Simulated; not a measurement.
# Al3GaO6: one candidate of a structure search, part 4 of 4

The task: take a trial cell of Al3GaO6 to zero force and stress, then test the end with a random kick.

DFT PBE, scalar-relativistic, plane waves, PAW.

## Step 9: Kicked and relaxed without symmetry

Atoms are moved at random (σ = 0.15 Å a coordinate) and the cell is strained at random (σ = 1.5 % a component).

The input, input.yaml:

```yaml
crystal:
  lattice:
    - [-0.0199056315, -2.8317050201, -0.0912028233]
    - [-5.2591037289, -0.0364142484, 0.0005108751]
    - [0.4360468141, -0.2720010797, -8.6748857321]
  atoms:
    - { symbol: Al, position: [0.0415387878, 0.316523415, 0.2661345498] }
    - { symbol: Al, position: [0.5164456113, 0.3684913512, 0.6340205985] }
    - { symbol: Al, position: [0.6023408931, 0.8304042644, 0.1663935914] }
    - { symbol: Ga, position: [0.984449327, 0.8432140407, 0.7623887159] }
    - { symbol: O, position: [0.5043614504, 0.3782783163, 0.4150613618] }
    - { symbol: O, position: [-0.0800007634, 0.529891583, 0.1665793395] }
    - { symbol: O, position: [1.0218771702, 0.5640760712, 0.6577373591] }
    - { symbol: O, position: [0.5618252109, 0.0273597938, 0.6935806735] }
    - { symbol: O, position: [0.4184284842, 0.7707722642, 0.9264048971] }
    - { symbol: O, position: [0.9287338283, 0.0142889102, 0.1999989634] }
basis:
  ecutwfc: 420
kpoints:
  mp_grid: { grid: [4, 4, 2] }
hamiltonian:
  xc: pbe
scf:
  occupations: { method: gaussian, width: 0.1 }
  lower_state_search: "off"
output:
  forces: true
  stress: true
  eigenvalues: true
relax:
  adjacent_minimum: "off"
  f_tol: 0.025
  max_steps: 60
  cell: { stress_tol: 0.25 }
```

Command:

```console
dft run input.yaml --threads 1 --pin off --max-ram 2560MiB --backend cpu --events-out ev --progress --plain --runs-dir out
```

What it wrote:

```text
Warning: RAYON_NUM_THREADS=1 ignored (pool sized by the plan → 1); use --threads N
Engine: dft, x86_64-unknown-linux-gnu
Pseudopotentials: kind: paw
Pseudopotential: Al, paw, valence charge 3, recommended cutoff 420 eV (normal), Al.paw
Pseudopotential: Ga, paw, valence charge 13, recommended cutoff 420 eV (normal), Ga.paw
Pseudopotential: O, paw, valence charge 6, recommended cutoff 420 eV (normal), O.paw
Functional definition: PBE
  parameter kappa = 0.804
  parameter beta = 0.06672455060314922
  exchange = pbe_x(kappa = kappa, mu = beta*pi^2/3)
  correlation = pbe_c(beta = beta)
Crystal: 10 atoms, lattice volume = 129.050 Å³
Basis set: ecut = 420 eV, 2507 PW (Γ), exchange–correlation on 40×72×120 points (8 copies of the dense FFT grid, shifted against one another)
Bands: 39, of which v1, the nominal top of the filled ones, is band 29 counted from 1 (28 counted from 0)
Symmetry: 1 space group operations
Space group: P1 (ITA 1), of the structure as read, at distance tolerance 5.1e-5 Å
k-points: 20 of 32 (time reversal used)
Non-local potential: Al, projectors of the file, l = 0: 2, l = 1: 2, l = 2: 1
Non-local potential: Ga, projectors of the file, l = 0: 2, l = 1: 2, l = 2: 3, l = 3: 1
Non-local potential: O, projectors of the file, l = 0: 2, l = 1: 2, l = 2: 1
PAW form: soft (Blöchl's): semilocal exchange-correlation on the pseudo side does not see the compensation charge
PAW one-centre angular grid: Al, 110 points (default); XC on 64 Gauss nodes
PAW one-centre angular grid: Ga, 590 points (default); XC on 64 Gauss nodes
PAW one-centre angular grid: O, 110 points (default); XC on 64 Gauss nodes
Initial density: superposition of atomic densities (neutral atoms: chi_scale 0, normalization atom), corrected by the library's trained network
Initial wavefunctions: pseudopotential atomic-orbital guess
Functional: x = pbe(κ = 0.804, μ = 0.2195149727645171), c = pbe(β = 0.06672455060314922)
SCF iter   1: F=—  HF=-8803.237614 eV  |F-HF|=—  |Δ(HF+E_count)|=         —  Δρ=4.08e-3  dr2=2.90e-2  ethr=1.77e-3  ⟨swp⟩=7.0  Hψ=3850  notcnv=0  defer=18
preconditioner: auto → Resta (q_TF=auto, 2.388 Å⁻¹)  ε∞=3.5  [insulator: Δε(μ)=1.070 eV  Ē_g=15.603 eV  σ=0.100 eV  W_gap=1.00  n_scr=22 (ndim 8)  ℏωp=24.9 eV  f_vac=0.158  D(μ)=0.00/eV (n_scr^D=0)  ε∞_Penn≈3.5]
SCF iter   2: F=—  HF=-8803.235466 eV  |F-HF|=—  |Δ(HF+E_count)|=   2.15e-3  Δρ=2.50e-3  dr2=6.82e-3  ethr=5.01e-5  ⟨swp⟩=2.6  Hψ=1310  notcnv=0  defer=20
SCF iter   3: F=—  HF=-8803.235454 eV  |F-HF|=—  |Δ(HF+E_count)|=   1.19e-5  Δρ=1.06e-3  dr2=2.54e-3  ethr=1.18e-5  ⟨swp⟩=2.0  Hψ=1185  notcnv=0  defer=20
SCF iter   4: F=—  HF=-8803.235565 eV  |F-HF|=—  |Δ(HF+E_count)|=   1.11e-4  Δρ=4.40e-4  dr2=2.52e-4  ethr=4.38e-6  ⟨swp⟩=2.0  Hψ=1039  notcnv=0  defer=20
SCF iter   5: F=—  HF=-8803.235570 eV  |F-HF|=—  |Δ(HF+E_count)|=   5.39e-6  Δρ=1.89e-4  dr2=4.84e-5  ethr=4.34e-7  ⟨swp⟩=2.0  Hψ=1182  notcnv=0  defer=20
SCF iter   6: F=—  HF=-8803.235588 eV  |F-HF|=—  |Δ(HF+E_count)|=   1.74e-5  Δρ=5.32e-5  dr2=4.78e-6  ethr=8.35e-8  ⟨swp⟩=2.0  Hψ=1034  notcnv=0  defer=23
SCF iter   7: F=—  HF=-8803.235592 eV  |F-HF|=—  |Δ(HF+E_count)|=   4.33e-6  Δρ=3.12e-5  dr2=1.23e-6  ethr=8.24e-9  ⟨swp⟩=2.0  Hψ=1281  notcnv=0  defer=23
SCF iter   8: F=—  HF=-8803.235593 eV  |F-HF|=—  |Δ(HF+E_count)|=   4.72e-7  Δρ=8.42e-6  dr2=1.15e-7  ethr=2.12e-9  ⟨swp⟩=2.0  Hψ=1263  notcnv=0  defer=23
SCF iter   9: F=-8803.235593 eV  HF=-8803.235593 eV  |F-HF|=8.17e-9  |Δ(HF+E_count)|=   1.47e-7  Δρ=4.98e-6  dr2=2.73e-8  ethr=1.72e-10  ⟨swp⟩=11.4  Hψ=3699  notcnv=0
SCF 1 converged in 9 iterations: F = -8803.235593 eV  dr2 = 2.73e-8
relax step   1: F+E_penalty+E_count = -8803.23559265 eV  Δ(F+E_penalty+E_count) = +0.000e0 eV  max|allowed force component| = 1.720e1 eV/Å  Δτ_max = 0.0000 Å  P = +21.615 GPa  Ω = 129.050 Å³  (9 SCF iters, dr2 threshold 1.00e-7 eV, accepted)
Crystal: 10 atoms, lattice volume = 131.829 Å³
Basis set: ecut = 420 eV, 2563 PW (Γ), exchange–correlation on 40×72×120 points (8 copies of the dense FFT grid, shifted against one another)
Initial density: handed on by an earlier stage of this run
Initial wavefunctions: those handed on with the density
iter 1 solved again at ethr=1.11e-3 eV; its pass at ethr=3.10e-3 eV (dr2=6.42e-1 eV) is discarded
SCF iter   1: F=—  HF=-8808.514674 eV  |F-HF|=—  |Δ(HF+E_count)|=         —  Δρ=2.93e-2  dr2=6.50e-1  ethr=1.11e-3  ⟨swp⟩=1.9  Hψ=3988  notcnv=0
preconditioner: auto → Resta (q_TF=auto, 2.379 Å⁻¹)  ε∞=3.5  [insulator: Δε(μ)=2.245 eV  Ē_g=15.643 eV  σ=0.100 eV  W_gap=1.00  n_scr=24 (ndim 8)  ℏωp=24.6 eV  f_vac=0.172  D(μ)=0.00/eV (n_scr^D=0)  ε∞_Penn≈3.5]
SCF iter   2: F=—  HF=-8808.340912 eV  |F-HF|=—  |Δ(HF+E_count)|=   1.74e-1  Δρ=1.21e-2  dr2=1.22e-1  ethr=1.11e-3  ⟨swp⟩=2.3  Hψ=1407  notcnv=0
SCF iter   3: F=—  HF=-8808.316274 eV  |F-HF|=—  |Δ(HF+E_count)|=   2.46e-2  Δρ=4.79e-3  dr2=2.63e-2  ethr=2.10e-4  ⟨swp⟩=2.0  Hψ=1491  notcnv=0  defer=37
SCF iter   4: F=—  HF=-8808.314185 eV  |F-HF|=—  |Δ(HF+E_count)|=   2.09e-3  Δρ=1.32e-3  dr2=4.43e-3  ethr=4.53e-5  ⟨swp⟩=2.2  Hψ=1224  notcnv=0  defer=41
SCF iter   5: F=—  HF=-8808.314630 eV  |F-HF|=—  |Δ(HF+E_count)|=   4.46e-4  Δρ=1.35e-3  dr2=2.06e-3  ethr=7.65e-6  ⟨swp⟩=2.0  Hψ=1190  notcnv=0  defer=41
SCF iter   6: F=—  HF=-8808.314319 eV  |F-HF|=—  |Δ(HF+E_count)|=   3.11e-4  Δρ=2.17e-4  dr2=6.83e-5  ethr=3.55e-6  ⟨swp⟩=2.0  Hψ=1182  notcnv=0  defer=41
SCF iter   7: F=—  HF=-8808.314322 eV  |F-HF|=—  |Δ(HF+E_count)|=   2.31e-6  Δρ=1.88e-4  dr2=3.89e-5  ethr=1.18e-7  ⟨swp⟩=2.0  Hψ=1241  notcnv=0  defer=41
SCF iter   8: F=—  HF=-8808.314321 eV  |F-HF|=—  |Δ(HF+E_count)|=   9.52e-7  Δρ=2.74e-5  dr2=1.19e-6  ethr=6.71e-8  ⟨swp⟩=2.0  Hψ=1227  notcnv=0  defer=41
SCF iter   9: F=-8808.314322 eV  HF=-8808.314322 eV  |F-HF|=1.42e-7  |Δ(HF+E_count)|=   1.59e-6  Δρ=1.14e-5  dr2=2.04e-7  ethr=1.72e-9  ⟨swp⟩=11.2  Hψ=3853  notcnv=0
SCF 2 converged in 9 iterations: F = -8808.314322 eV  dr2 = 2.04e-7
relax step   2: F+E_penalty+E_count = -8808.31432238 eV  Δ(F+E_penalty+E_count) = -5.079e0 eV  max|allowed force component| = 7.276e0 eV/Å  Δτ_max = 0.1946 Å  P = +7.857 GPa  Ω = 131.829 Å³  energy of the carried Pulay correction = -9.868e-3 eV  (9 SCF iters, dr2 threshold 1.00e-6 eV, accepted)
Crystal: 10 atoms, lattice volume = 132.124 Å³
Basis set: ecut = 420 eV, 2553 PW (Γ), exchange–correlation on 40×72×120 points (8 copies of the dense FFT grid, shifted against one another)
iter 1 solved again at ethr=9.81e-4 eV; its pass at ethr=3.10e-3 eV (dr2=5.69e-1 eV) is discarded
SCF iter   1: F=—  HF=-8810.703035 eV  |F-HF|=—  |Δ(HF+E_count)|=         —  Δρ=2.67e-2  dr2=5.70e-1  ethr=9.81e-4  ⟨swp⟩=1.8  Hψ=4567  notcnv=0
preconditioner: auto → Resta (q_TF=auto, 2.378 Å⁻¹)  ε∞=3.4  [insulator: Δε(μ)=2.955 eV  Ē_g=15.955 eV  σ=0.100 eV  W_gap=1.00  n_scr=22 (ndim 8)  ℏωp=24.6 eV  f_vac=0.173  D(μ)=0.00/eV (n_scr^D=0)  ε∞_Penn≈3.4]
SCF iter   2: F=—  HF=-8810.554819 eV  |F-HF|=—  |Δ(HF+E_count)|=   1.48e-1  Δρ=1.13e-2  dr2=1.23e-1  ethr=9.81e-4  ⟨swp⟩=3.4  Hψ=1497  notcnv=0
SCF iter   3: F=—  HF=-8810.532210 eV  |F-HF|=—  |Δ(HF+E_count)|=   2.26e-2  Δρ=5.10e-3  dr2=2.96e-2  ethr=2.13e-4  ⟨swp⟩=2.1  Hψ=1446  notcnv=0  defer=4
SCF iter   4: F=—  HF=-8810.528838 eV  |F-HF|=—  |Δ(HF+E_count)|=   3.37e-3  Δρ=1.25e-3  dr2=4.20e-3  ethr=5.10e-5  ⟨swp⟩=2.6  Hψ=1524  notcnv=0  defer=12
SCF iter   5: F=—  HF=-8810.529243 eV  |F-HF|=—  |Δ(HF+E_count)|=   4.05e-4  Δρ=1.09e-3  dr2=1.30e-3  ethr=7.25e-6  ⟨swp⟩=2.0  Hψ=1187  notcnv=0  defer=12
SCF iter   6: F=—  HF=-8810.529000 eV  |F-HF|=—  |Δ(HF+E_count)|=   2.42e-4  Δρ=1.88e-4  dr2=4.97e-5  ethr=2.24e-6  ⟨swp⟩=2.0  Hψ=1163  notcnv=0  defer=12
SCF iter   7: F=—  HF=-8810.529300 eV  |F-HF|=—  |Δ(HF+E_count)|=   3.00e-4  Δρ=9.03e-5  dr2=9.47e-6  ethr=8.57e-8  ⟨swp⟩=2.0  Hψ=1227  notcnv=0  defer=12
SCF iter   8: F=—  HF=-8810.529302 eV  |F-HF|=—  |Δ(HF+E_count)|=   2.08e-6  Δρ=4.36e-5  dr2=2.06e-6  ethr=1.63e-8  ⟨swp⟩=2.0  Hψ=1229  notcnv=0  defer=17
SCF iter   9: F=-8810.529303 eV  HF=-8810.529302 eV  |F-HF|=1.92e-7  |Δ(HF+E_count)|=   2.81e-7  Δρ=9.74e-6  dr2=1.69e-7  ethr=1.72e-9  ⟨swp⟩=10.8  Hψ=3746  notcnv=0
SCF 3 converged in 9 iterations: F = -8810.529303 eV  dr2 = 1.69e-7
relax step   3: F+E_penalty+E_count = -8810.52930252 eV  Δ(F+E_penalty+E_count) = -2.215e0 eV  max|allowed force component| = 3.170e0 eV/Å  Δτ_max = 0.1948 Å  P = +3.208 GPa  Ω = 132.124 Å³  energy of the carried Pulay correction = -1.090e-2 eV  (9 SCF iters, dr2 threshold 1.00e-6 eV, accepted)
[... from here on, the SCF cycles and remarks between the steps are left out ...]
relax step   4: F+E_penalty+E_count = -8811.50954510 eV  Δ(F+E_penalty+E_count) = -9.802e-1 eV  max|allowed force component| = 1.137e0 eV/Å  Δτ_max = 0.2000 Å  P = -1.643 GPa  Ω = 133.097 Å³  energy of the carried Pulay correction = -1.430e-2 eV  (8 SCF iters, dr2 threshold 1.00e-6 eV, accepted)
relax step   5: F+E_penalty+E_count = -8811.69750954 eV  Δ(F+E_penalty+E_count) = -1.880e-1 eV  max|allowed force component| = 7.526e-1 eV/Å  Δτ_max = 0.1257 Å  P = +0.972 GPa  Ω = 130.702 Å³  energy of the carried Pulay correction = -5.891e-3 eV  (8 SCF iters, dr2 threshold 1.00e-6 eV, accepted)
relax step   6: F+E_penalty+E_count = -8811.73532547 eV  Δ(F+E_penalty+E_count) = -3.782e-2 eV  max|allowed force component| = 1.060e-1 eV/Å  Δτ_max = 0.0907 Å  P = +0.427 GPa  Ω = 131.354 Å³  energy of the carried Pulay correction = -8.197e-3 eV  (7 SCF iters, dr2 threshold 1.00e-6 eV, accepted)
relax step   7: F+E_penalty+E_count = -8811.73607918 eV  Δ(F+E_penalty+E_count) = -7.537e-4 eV  max|allowed force component| = 6.178e-2 eV/Å  Δτ_max = 0.0153 Å  P = -0.047 GPa  Ω = 131.807 Å³  energy of the carried Pulay correction = -9.791e-3 eV  (6 SCF iters, dr2 threshold 1.00e-6 eV, accepted)
relax step   8: F+E_penalty+E_count = -8811.73643307 eV  Δ(F+E_penalty+E_count) = -3.539e-4 eV  max|allowed force component| = 9.714e-3 eV/Å  Δτ_max = 0.0101 Å  P = +0.000 GPa  Ω = 131.793 Å³  energy of the carried Pulay correction = -9.738e-3 eV  (5 SCF iters, dr2 threshold 2.39e-7 eV, accepted)
relax step   9: F+E_penalty+E_count = -8811.75474498 eV  Δ(F+E_penalty+E_count) = -1.831e-2 eV  max|allowed force component| = 9.691e-3 eV/Å  Δτ_max = 0.0000 Å  P = +0.223 GPa  Ω = 131.793 Å³  stress off target by 5.50e-1 GPa  SCF on the basis re-selected at this cell (its energy is not comparable with the rows above)  (6 SCF iters)
relax step  10: F+E_penalty+E_count = -8811.75478732 eV  Δ(F+E_penalty+E_count) = -4.234e-5 eV  max|allowed force component| = 7.979e-3 eV/Å  Δτ_max = 0.0144 Å  P = +0.033 GPa  Ω = 132.021 Å³  energy of the carried Pulay correction = -8.187e-4 eV  (6 SCF iters, dr2 threshold 7.56e-7 eV, accepted)
iter 1 solved again at ethr=1.95e-7 eV; its pass at ethr=3.10e-3 eV (dr2=1.13e-4 eV) is discarded
SCF iter   1: F=—  HF=-8811.755363 eV  |F-HF|=—  |Δ(HF+E_count)|=         —  Δρ=7.71e-5  dr2=4.44e-7  ethr=1.95e-7  ⟨swp⟩=3.0  Hψ=5884  notcnv=0
preconditioner: auto → Resta (q_TF=auto, 2.379 Å⁻¹)  ε∞=3.3  [insulator: Δε(μ)=3.148 eV  Ē_g=16.083 eV  σ=0.100 eV  W_gap=1.00  n_scr=22 (ndim 8)  ℏωp=24.6 eV  f_vac=0.170  D(μ)=0.00/eV (n_scr^D=0)  ε∞_Penn≈3.3]
SCF iter   2: F=—  HF=-8811.755541 eV  |F-HF|=—  |Δ(HF+E_count)|=   1.79e-4  Δρ=3.91e-5  dr2=1.37e-7  ethr=7.66e-10  ⟨swp⟩=3.0  Hψ=1455  notcnv=0
SCF iter   3: F=—  HF=-8811.755620 eV  |F-HF|=—  |Δ(HF+E_count)|=   7.86e-5  Δρ=1.70e-5  dr2=3.03e-8  ethr=2.36e-10  ⟨swp⟩=2.0  Hψ=1099  notcnv=0
SCF iter   4: F=—  HF=-8811.755638 eV  |F-HF|=—  |Δ(HF+E_count)|=   1.81e-5  Δρ=1.90e-6  dr2=4.49e-9  ethr=5.22e-11  ⟨swp⟩=2.0  Hψ=1140  notcnv=0
SCF iter   5: F=-8811.755638 eV  HF=-8811.755638 eV  |F-HF|=3.81e-8  |Δ(HF+E_count)|=   3.52e-8  Δρ=1.06e-6  dr2=9.20e-10  ethr=4.31e-12  ⟨swp⟩=7.5  Hψ=2907  notcnv=0
SCF 11 converged in 5 iterations: F = -8811.755638 eV  dr2 = 9.20e-10
relax step  11: F+E_penalty+E_count = -8811.75563813 eV  Δ(F+E_penalty+E_count) = -8.508e-4 eV  max|allowed force component| = 7.916e-3 eV/Å  Δτ_max = 0.0000 Å  P = +0.036 GPa  Ω = 132.021 Å³  stress off target by 9.27e-2 GPa  SCF on the basis re-selected at this cell (its energy is not comparable with the rows above)  (5 SCF iters)
basis re-selected at this cell: Δ(F+E_penalty+E_count) = -8.508e-4 eV, ΔP = +0.003 GPa vs the last step (what re-selecting the basis moved, of the pressure what is left beyond the Pulay correction that the steps carried, after the strain that the cell walked since its last selection, with what the two solves' SCF thresholds leave and, on support functions, any second-order correction that the steps lacked; it is no measure of the basis error at this ecutwfc). This SCF's stress stands 9.27e-2 GPa from its target on what of the cell is left free (relax.cell.stress_tol is 2.50e-1 GPa) and its largest allowed force component is 7.92e-3 eV/Å (relax.f_tol is 2.50e-2 eV/Å): within both
SCF converged after 5 iterations
Free energy (F): -8811.755638 eV
Harris-Foulkes:  -8811.755638 eV  (|F-HF|=3.81e-8)
Internal energy: -8811.755638 eV  (E = F + TS)
E sigma→0 (E₀):  -8811.755638 eV
Fermi energy:    5.334788 eV
--- Per-component energies (eV) ---
  E_band       = -230.098908
  E_kinetic    = 1255.133770
  E_local      = -5870.008486  (includes V_loc(G=0)·N_el)
  E_nonlocal   = 750.615346
  E_hartree    = 2502.252686
  E_xc         = -633.127181
  E_vxc        = -712.875223  (∫ρ·V_xc dr)
  E_paw        = -4353.039469  (= ΣΔE_a)
  E_vpaw       = -657.485653  (= ΣTr[D̂ρ^β])
  E_aug_tail   = 0.015068  (compensation charges beyond the density's cutoff)
  E_ewald      = -2463.597372
  E_smearing   = -0.000000  (= −TS)
  E_closure    = 0.000000  (closes the sum)
  Σ components = -8811.755638   (vs F -8811.755638, Δ=0.00e0)
--- Forces (eV/Å), atoms counted from 1 ---
  atom   1  Al     0.00542335     0.00015154    -0.00103029
  atom   2  Al     0.00404020    -0.00027042     0.00670064
  atom   3  Al    -0.00791688    -0.00050240     0.00325486
  atom   4  Ga     0.00043450    -0.00000979    -0.00144169
  atom   5  O      0.00218269     0.00046738    -0.00126769
  atom   6  O     -0.00298111    -0.00070763    -0.00394882
  atom   7  O     -0.00542542    -0.00014024    -0.00096267
  atom   8  O      0.00067329     0.00024486     0.00402882
  atom   9  O      0.00147071     0.00011681    -0.00502615
  atom  10  O      0.00209002     0.00065071    -0.00027598
  max |Σ_I F_I| component: 3.10e-5 eV/Å
--- Stress (GPa, compression-positive) ---
        0.011694       0.007500      -0.001785
        0.007500       0.082170      -0.027586
       -0.001761      -0.027586       0.013956
  P = ⅓ Tr σ = 0.0359 GPa (0.359 kbar)
--- Band table (eV; the first three rows and the last of 20) ---
  k-point 0: bands = ["-15.0800", "-14.5085", "-14.1636", "-13.7604", "-13.0948", "-12.8395", "-9.2064", "-9.1972", "-9.0839", "-9.0760", "-8.9957", "-3.4319", "-2.2258", "-1.0626", "-0.2096", "0.0318", "0.5216", "0.6798", "0.8864", "0.9392", "1.6336", "1.8597", "2.1854", "2.2226", "2.3259", "2.6023", "3.0265", "3.2628", "3.6886", "6.9078", "9.1104", "10.2450", "11.0586", "11.2852", "12.0700", "12.3613", "13.2147", "14.0637", "15.0208"]
  k-point 1: bands = ["-15.0427", "-14.6412", "-14.0066", "-13.7992", "-13.1192", "-12.8393", "-9.2061", "-9.1972", "-9.0840", "-9.0760", "-8.9967", "-3.1329", "-2.7657", "-0.7554", "-0.0833", "-0.0106", "0.3548", "0.5301", "0.9227", "1.2656", "1.7335", "1.8196", "1.8721", "2.2229", "2.4525", "2.6021", "2.9409", "3.2584", "3.6081", "7.4773", "8.2842", "10.7296", "10.9749", "11.3248", "11.9839", "12.4958", "13.2451", "13.9913", "14.6567"]
  k-point 2: bands = ["-15.0245", "-14.4529", "-14.2002", "-13.7968", "-13.0894", "-12.9346", "-9.2131", "-9.1973", "-9.0840", "-9.0761", "-9.0152", "-3.0870", "-1.8957", "-1.3488", "-0.3467", "0.1544", "0.5402", "0.5866", "0.9561", "1.0760", "1.6285", "1.8699", "1.9551", "2.2020", "2.2167", "2.5522", "2.6306", "3.2670", "3.3843", "7.5648", "9.4797", "10.3986", "10.9345", "11.2498", "11.7609", "12.1103", "13.6496", "14.1468", "14.6192"]
  k-point 19: bands = ["-14.2010", "-13.9483", "-13.3778", "-13.2443", "-13.2374", "-12.6912", "-9.1728", "-9.1712", "-9.1164", "-8.8993", "-8.4021", "-2.7999", "-2.5866", "-2.0678", "-1.5472", "-1.1452", "-0.8805", "-0.3584", "-0.0004", "0.2645", "0.6213", "1.1879", "1.6309", "1.8167", "2.0394", "2.4069", "2.4599", "2.9414", "3.1749", "9.1149", "11.0594", "11.4276", "11.8090", "11.8419", "12.3710", "13.1895", "13.7020", "14.2675", "14.8726"]
--- Relaxed structure (9 steps of the walk, 9 accepted, 2 SCFs on fresh bases) ---
  F+E_penalty+E_count = -8811.75563813 eV   max|allowed force component| = 7.916e-3 eV/Å   (the final SCF, on the basis selected at the relaxed cell)
  cell:  # Å, volume = 132.0209 Å³
    - [0.0005671178108216925, -2.8849430053598795, -0.0008102833884326144]
    - [-5.264337109117919, 0.0010109897974460071, -0.0015674533248059659]
    - [0.4331221708180124, -0.002756536293969214, -8.692712155499827]
  atoms:
    - { symbol: Al, position: [-1.9636700524042704e-5, 0.305526065990044, 0.288474919478109] }
    - { symbol: Al, position: [0.49994767231539233, 0.3676601940514523, 0.6185794167242741] }
    - { symbol: Al, position: [0.49997700198923317, 0.7890975400201521, 0.13289012204884998] }
    - { symbol: Ga, position: [1.000181631669165, 0.8717380651711233, 0.7923546002348861] }
    - { symbol: O, position: [0.49978948223098174, 0.3240853453919206, 0.41117863050472075] }
    - { symbol: O, position: [-0.0001921407061650781, 0.5650763156537852, 0.17234595732299027] }
    - { symbol: O, position: [0.9999970616090756, 0.5464780286909885, 0.66641956429876] }
    - { symbol: O, position: [0.5002248787970243, 0.06362692912947336, 0.6944518115421553] }
    - { symbol: O, position: [0.5000373429421424, 0.7949883255667861, 0.926635089111028] }
    - { symbol: O, position: [1.0000567056536747, 0.015023200334273802, 0.1849699387342274] }
```

It took 31 s on 1 thread of AMD EPYC 9R45 (Zen 5), shared host; peak memory 0.43 GiB.

Relaxation path:

```csv
step,E - E(step 1) (eV/cell),largest force component (eV/Å),pressure (GPa),volume (Å³)
1,0.0000,17.2041,21.61,129.05
2,-5.0787,7.2760,7.86,131.83
3,-7.2937,3.1701,3.21,132.12
4,-8.2740,1.1371,-1.64,133.10
5,-8.4619,0.7526,0.97,130.70
6,-8.4997,0.1060,0.43,131.35
7,-8.5005,0.0618,-0.05,131.81
8,-8.5008,0.0097,0.00,131.79
9,-8.5192,0.0097,0.22,131.79
10,-8.5192,0.0080,0.03,132.02
11,-8.5200,0.0079,0.04,132.02
```

Step 1 is the start. Steps 9, 11 each repeat the geometry before them on a plane-wave basis chosen anew, so the energy can jump there without any move.

|  | before | after | change |
| --- | --- | --- | --- |
| a (Å) | 2.833 | 2.885 | +1.8 % |
| b (Å) | 5.259 | 5.264 | +0.1 % |
| c (Å) | 8.690 | 8.703 | +0.2 % |
| α (°) | 92.87 | 92.84 | 0.0 % |
| β (°) | 86.38 | 89.97 | +4.1 % |
| γ (°) | 89.20 | 90.02 | +0.9 % |
| volume (Å³/atom) | 12.90 | 13.20 | +2.3 % |
| shortest distance (Å) | 1.381 | 1.736 | +25.7 % |
| space group (0.01 Å) | P1 | Pm | changed |

Change from the reference: 0.0 meV/atom, -0.0 % in volume. At a tolerance of 0.1 Å, which suits this loose relaxation, its space group is Pm.

## Step 10: What came out

The summary covers parts 1 to 4. Changes of volume or cell count from the first structure of part 1.

| quantity | value |
| --- | --- |
| symmetry at the end (tolerance 0.02 Å) | space group Pm (No. 6) |
| conventional cell | a = 5.265 Å, b = 2.884 Å, c = 8.707 Å, α = 90.00°, β = 92.81°, γ = 90.00° |
| volume | 13.21 Å³/atom |
| energy over the elements (uncorrected; H, N, O, F and Cl as molecules) | -2.64 eV/atom |
| gap on the mesh | 3.15 eV |

In words: The symmetry goes from space group P1 (No. 1) to space group Pm (No. 6), and the volume per atom grows by 10.3 % from the first guess. It lies below the elements, which doesn't yet make it stable: competing phases were not computed in this session. It survived the kick, though modes of other wave vectors, which need another repeat, weren't probed. Where forces pass 15 eV/Å atoms stand far too close, the PAW spheres overlap strongly and those numbers are rough. Other magnetic orders were not searched.
